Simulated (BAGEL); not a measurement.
# CH7BNP (SMILES CB(N)P): HF/6-31G(d) (density fitting with cc-pvqz-jkfit, spherical functions)

Aim: the vertical singlet–triplet gap of CH7BNP at HF/6-31G* (density fitting with cc-pvqz-jkfit, spherical functions), from 2 runs. 

The calculation is run with BAGEL 1.2.2.

2 further runs of the same task are left out: 2 set aside as unsound or not needed.

**1. The system as given**

CH7BNP: 11 atoms, total charge 0, spin state singlet. SMILES: `CB(N)P`. The shape is that of a PBE0-D4/def2-TZVP optimisation. This is one conformer, not always the lowest.

Bond lengths: C1–B2 1.573 Å, B2–N3 1.394 Å, B2–P4 1.937 Å, C1–H5 1.094 Å, C1–H6 1.094 Å, C1–H7 1.095 Å, N3–H8 1.005 Å, N3–H9 1.007 Å, P4–H10 1.420 Å, P4–H11 1.417 Å. Some angles: C1–B2–N3 120.8°, C1–B2–P4 119.5°, N3–B2–P4 119.5°, B2–C1–H5 111.6°, B2–C1–H6 113.3°, B2–C1–H7 110.2°, B2–N3–H8 124.1°, B2–N3–H9 122.3°, B2–P4–H10 98.9°, B2–P4–H11 97.1°.

**2. A single-point energy at HF/6-31G(d) (density fitting with cc-pvqz-jkfit, spherical functions)**

Contents of input.json:

```json
{ "bagel": [

{
  "title": "molecule",
  "basis": "6-31gs.json",
  "df_basis": "cc-pvqz-jkfit",
  "angstrom": true,
  "geometry": [
    { "atom": "C", "xyz": [   -1.093200,    0.922600,   -0.128000 ] },
    { "atom": "B", "xyz": [    0.002900,   -0.179800,    0.111900 ] },
    { "atom": "N", "xyz": [    0.427100,   -0.495900,    1.401400 ] },
    { "atom": "P", "xyz": [    0.670900,   -1.204900,   -1.389100 ] },
    { "atom": "H", "xyz": [   -1.903500,    0.553200,   -0.763700 ] },
    { "atom": "H", "xyz": [   -1.537000,    1.299300,    0.798300 ] },
    { "atom": "H", "xyz": [   -0.659600,    1.776600,   -0.659200 ] },
    { "atom": "H", "xyz": [    1.134100,   -1.179200,    1.611000 ] },
    { "atom": "H", "xyz": [    0.043300,   -0.049800,    2.218400 ] },
    { "atom": "H", "xyz": [    2.007200,   -1.393300,   -0.948800 ] },
    { "atom": "H", "xyz": [    0.973300,   -0.105700,   -2.231400 ] }
  ]
},
{ "title": "hf" },
{ "title": "print", "file": "orbitals.molden", "orbitals": true }

]}
```

The basis set 6-31G* is read from a file made from the Basis Set Exchange's data (not shown).

On the command line:

```console
$ BAGEL_NUM_THREADS=1 BAGEL input.json > input.out
```

The log of the run:

```text
* using 1 threads per process

  ===============================================================
  ===============================================================

  *** Geometry ***

  { "atom" : "C", "xyz" : [     -2.065849,      1.743461,     -0.241885 ] },
  { "atom" : "B", "xyz" : [      0.005480,     -0.339773,      0.211460 ] },
  { "atom" : "N", "xyz" : [      0.807102,     -0.937115,      2.648262 ] },
  { "atom" : "P", "xyz" : [      1.267817,     -2.276931,     -2.625019 ] },
  { "atom" : "H", "xyz" : [     -3.597094,      1.045396,     -1.443184 ] },
  { "atom" : "H", "xyz" : [     -2.904509,      2.455321,      1.508568 ] },
  { "atom" : "H", "xyz" : [     -1.246463,      3.357287,     -1.245707 ] },
  { "atom" : "H", "xyz" : [      2.143138,     -2.228365,      3.044349 ] },
  { "atom" : "H", "xyz" : [      0.081825,     -0.094108,      4.192168 ] },
  { "atom" : "H", "xyz" : [      3.793058,     -2.632955,     -1.792972 ] },
  { "atom" : "H", "xyz" : [      1.839270,     -0.199744,     -4.216735 ] },

  Number of auxiliary basis functions:      823

  Since a DF basis is specified, we compute 2- and 3-index integrals:
    o Being stored without compression. Storage requirement is 0.036 GB

  Number of basis functions:       74
  Number of electrons      :       40

    * METHOD: MOLECULE                             1.05

  *** RHF ***

  === Nuclear Repulsion ===
   147.8198704586

      * DIIS with orbital gradients will be used.

  === RHF iteration (6-31gs.json) ===
      0       -461.64629036          0.02076638           0.13
      1       -461.79935350          0.01013467           0.12
      2       -461.83931889          0.00191576           0.13
      3       -461.84142802          0.00045980           0.13
      4       -461.84154062          0.00010018           0.13
      5       -461.84155289          0.00002678           0.13
      6       -461.84155383          0.00000778           0.14
      7       -461.84155389          0.00000240           0.13
      8       -461.84155390          0.00000058           0.12
      9       -461.84155390          0.00000017           0.13
     10       -461.84155390          0.00000007           0.13
     11       -461.84155390          0.00000002           0.13
     12       -461.84155390          0.00000001           0.13
    * SCF iteration converged.

    * Permanent dipole moment:
           (   -0.176339,    -0.332480,    -0.912624) a.u.

    * METHOD: HF                                   2.01

    * METHOD: PRINT                                0.01

  ===============================================================
```

It took 3.6 s on 1 thread of Intel Xeon Platinum 8259CL at 2.50GHz (Skylake/Cascade Lake), shared host; peak memory 0.15 GiB.

**3. The triplet**

Contents of calc.json:

```json
{ "bagel": [

{
  "title": "molecule",
  "basis": "6-31gs.json",
  "df_basis": "cc-pvqz-jkfit",
  "angstrom": true,
  "geometry": [
    { "atom": "C", "xyz": [   -1.093200,    0.922600,   -0.128000 ] },
    { "atom": "B", "xyz": [    0.002900,   -0.179800,    0.111900 ] },
    { "atom": "N", "xyz": [    0.427100,   -0.495900,    1.401400 ] },
    { "atom": "P", "xyz": [    0.670900,   -1.204900,   -1.389100 ] },
    { "atom": "H", "xyz": [   -1.903500,    0.553200,   -0.763700 ] },
    { "atom": "H", "xyz": [   -1.537000,    1.299300,    0.798300 ] },
    { "atom": "H", "xyz": [   -0.659600,    1.776600,   -0.659200 ] },
    { "atom": "H", "xyz": [    1.134100,   -1.179200,    1.611000 ] },
    { "atom": "H", "xyz": [    0.043300,   -0.049800,    2.218400 ] },
    { "atom": "H", "xyz": [    2.007200,   -1.393300,   -0.948800 ] },
    { "atom": "H", "xyz": [    0.973300,   -0.105700,   -2.231400 ] }
  ]
},
{ "title": "uhf", "nopen": 2 },
{ "title": "print", "file": "orbitals.molden", "orbitals": true }

]}
```

The basis set 6-31G* is read from a file made from the Basis Set Exchange's data (not shown).

On the command line:

```console
$ BAGEL_NUM_THREADS=1 BAGEL calc.json > calc.out
```

The log of the run:

```text
* using 1 threads per process

  ===============================================================
  ===============================================================

  *** Geometry ***

  { "atom" : "C", "xyz" : [     -2.065849,      1.743461,     -0.241885 ] },
  { "atom" : "B", "xyz" : [      0.005480,     -0.339773,      0.211460 ] },
  { "atom" : "N", "xyz" : [      0.807102,     -0.937115,      2.648262 ] },
  { "atom" : "P", "xyz" : [      1.267817,     -2.276931,     -2.625019 ] },
  { "atom" : "H", "xyz" : [     -3.597094,      1.045396,     -1.443184 ] },
  { "atom" : "H", "xyz" : [     -2.904509,      2.455321,      1.508568 ] },
  { "atom" : "H", "xyz" : [     -1.246463,      3.357287,     -1.245707 ] },
  { "atom" : "H", "xyz" : [      2.143138,     -2.228365,      3.044349 ] },
  { "atom" : "H", "xyz" : [      0.081825,     -0.094108,      4.192168 ] },
  { "atom" : "H", "xyz" : [      3.793058,     -2.632955,     -1.792972 ] },
  { "atom" : "H", "xyz" : [      1.839270,     -0.199744,     -4.216735 ] },

  Number of auxiliary basis functions:      823

  Since a DF basis is specified, we compute 2- and 3-index integrals:
    o Being stored without compression. Storage requirement is 0.036 GB

  Number of basis functions:       74
  Number of electrons      :       40

    * METHOD: MOLECULE                             1.02

  *** Open-shell HF ***

  === Nuclear Repulsion ===
   147.8198704586

      * DIIS with orbital gradients will be used.

  === UHF iteration (6-31gs.json) ===
      0       -461.35696553          0.04742628           0.25
      1       -461.54195051          0.02765114           0.27
      2       -461.60249062          0.01664028           0.25
      3       -461.63244338          0.00189442           0.28
      4       -461.63528176          0.00101592           0.25
      5       -461.63612447          0.00067351           0.25
      6       -461.63738728          0.00042240           0.25
      7       -461.63809731          0.00034374           0.25
      8       -461.63850174          0.00026708           0.26
      9       -461.63886139          0.00025387           0.25
     10       -461.63929380          0.00017646           0.25
     11       -461.63943192          0.00013925           0.25
     12       -461.63954090          0.00007077           0.25
     13       -461.63956065          0.00004239           0.25
     14       -461.63956648          0.00001635           0.25
     15       -461.63956743          0.00001297           0.26
     16       -461.63956830          0.00001113           0.25
     17       -461.63956922          0.00001020           0.27
     18       -461.63957049          0.00000894           0.25
     19       -461.63957208          0.00000701           0.25
     20       -461.63957341          0.00000447           0.25
     21       -461.63957375          0.00000282           0.25
     22       -461.63957381          0.00000207           0.25
     23       -461.63957383          0.00000153           0.25
     24       -461.63957383          0.00000100           0.25
     25       -461.63957383          0.00000071           0.25
     26       -461.63957383          0.00000064           0.25
     27       -461.63957384          0.00000058           0.25
     28       -461.63957384          0.00000052           0.25
     29       -461.63957384          0.00000047           0.25
     30       -461.63957384          0.00000042           0.28
     31       -461.63957384          0.00000037           0.26
     32       -461.63957385          0.00000027           0.25
     33       -461.63957385          0.00000019           0.25
     34       -461.63957385          0.00000012           0.25
     35       -461.63957385          0.00000008           0.25
     36       -461.63957385          0.00000006           0.25
     37       -461.63957385          0.00000005           0.25
     38       -461.63957385          0.00000004           0.25
     39       -461.63957385          0.00000003           0.25
     40       -461.63957385          0.00000003           0.25
     41       -461.63957385          0.00000002           0.25
     42       -461.63957385          0.00000002           0.25
     43       -461.63957385          0.00000001           0.26
     44       -461.63957385          0.00000001           0.26
    * SCF iteration converged.

    * S^2 (UHF) is 2.0121

    * Permanent dipole moment:
           (   -0.210059,     0.294723,    -0.243266) a.u.

    * METHOD: UHF                                 11.73

    * METHOD: PRINT                                0.01

  ===============================================================
```

It took 13 s on 1 thread of Intel Xeon Platinum 8259CL at 2.50GHz (Skylake/Cascade Lake), shared host; peak memory 0.15 GiB.

**4. Outcome**

Level: HF/6-31G* (density fitting with cc-pvqz-jkfit, spherical functions).

```
                                        quantity          value
                           singlet: total energy  -461.84155 Eh
                          singlet: dipole moment         2.51 D
                            singlet: HOMO energy       -9.39 eV
                            singlet: LUMO energy        4.49 eV
                          singlet: HOMO–LUMO gap       13.88 eV
                           triplet: total energy  -461.63957 Eh
                          triplet: dipole moment         1.11 D
                                   triplet: ⟨S²⟩          2.012
vertical energy of the triplet above the singlet       5.496 eV
```

**Reading.** At this shape the triplet lies 5.50 eV (530 kJ/mol) above the singlet.
